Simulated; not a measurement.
# CH3Cl2ISi: the cost of one run

All numbers are computed with the Python package of the program. Level of theory: PBE0+D3(BJ)/def2-SVPD.

### 1 The structure

Bond lengths: C1–Si2 1.822 Å, Si2–Cl3 2.016 Å, Si2–Cl4 2.021 Å, Si2–I5 2.437 Å, C1–H6 1.046 Å, C1–H7 1.138 Å, C1–H8 1.091 Å. Angles: C1–Si2–Cl3 108.2°, C1–Si2–Cl4 113.0°, C1–Si2–I5 112.3°, Cl3–Si2–Cl4 103.7°, Cl3–Si2–I5 110.2°, Cl4–Si2–I5 109.0°, Si2–C1–H6 114.2°, Si2–C1–H7 108.5°, Si2–C1–H8 111.1°, H6–C1–H7 105.5°, H6–C1–H8 112.1°, H7–C1–H8 104.7°.

The script holds or builds the structure itself.

### 2 The code

run_bde.py

```python
'''Cost of removing each kind of hydrogen from CH3Cl2ISi, fragments frozen.'''

import dft as az
from ase import Atoms


def energy(molecule, charge=0, unpaired=0):
    calc = (
        molecule.calculation()
        .basis(gaussian='def2-SVPD')
        .functional('pbe0', dispersion='d3bj')
    )
    if charge:
        calc = calc.charge(charge)
    if unpaired:
        calc = calc.spin('collinear', total=unpaired)
    report = calc.run(threads=1, pin='off').report
    if report['published_state_doubts']:
        print('  doubts:', report['published_state_doubts'])
    return report['free_energy_ev']

def without(molecule, index):
    rest = az.Crystal.molecule()
    for i, site in enumerate(molecule.cartesian_sites):
        if i != index:
            rest = rest.atom(site.symbol, site.position_ang)
    return rest

atoms = Atoms(['C', 'Si', 'Cl', 'Cl', 'I', 'H', 'H', 'H'], positions=[
    [-0.679, -0.3417, 0.7206],
    [0.5282, 0.1544, -0.5505],
    [2.2303, -0.8817, -0.2416],
    [-0.0267, -0.38, -2.4194],
    [0.9823, 2.5483, -0.5116],
    [-0.9382, -1.3552, 0.6931],
    [-1.6484, 0.2253, 0.5396],
    [-0.3564, -0.0266, 1.714],
])
molecule = az.Crystal.molecule_from_ase(atoms)

whole = energy(molecule, 0)
hydrogen = energy(az.Crystal.molecule().atom('H', (0, 0, 0)), 0, 1)
print(f'E(molecule) = {whole:.5f} eV, E(H) = {hydrogen:.5f} eV')
for index in [7]:
    radical = energy(without(molecule, index), 0, 1)
    print(f'H{index}: homolysis {(radical + hydrogen - whole):.3f} eV')
    anion = energy(without(molecule, index), -1)
    print(f'H{index}: loss of a proton {(anion - whole):.3f} eV')
```

### 3 The input behind the calls

The package turns the script's settings into the engine's input (first run):

```yaml
crystal:
  periodic: [false, false, false]
  atoms:
    - { symbol: C, position_ang: [-0.679, -0.3417, 0.7206] }
    - { symbol: Si, position_ang: [0.5282, 0.1544, -0.5505] }
    - { symbol: Cl, position_ang: [2.2303, -0.8817, -0.2416] }
    - { symbol: Cl, position_ang: [-0.0267, -0.38, -2.4194] }
    - { symbol: I, position_ang: [0.9823, 2.5483, -0.5116] }
    - { symbol: H, position_ang: [-0.9382, -1.3552, 0.6931] }
    - { symbol: H, position_ang: [-1.6484, 0.2253, 0.5396] }
    - { symbol: H, position_ang: [-0.3564, -0.0266, 1.714] }
basis:
  gaussian:
    orbitals: def2-SVPD
hamiltonian:
  xc: pbe0
  dispersion: d3bj
```

### 4 Running it

Launch:

```bash
$ python run_bde.py
```

What time and memory should one allow on 1 thread of Arm Neoverse V1, shared host?

About 36 s, with a peak of 0.67 GiB.
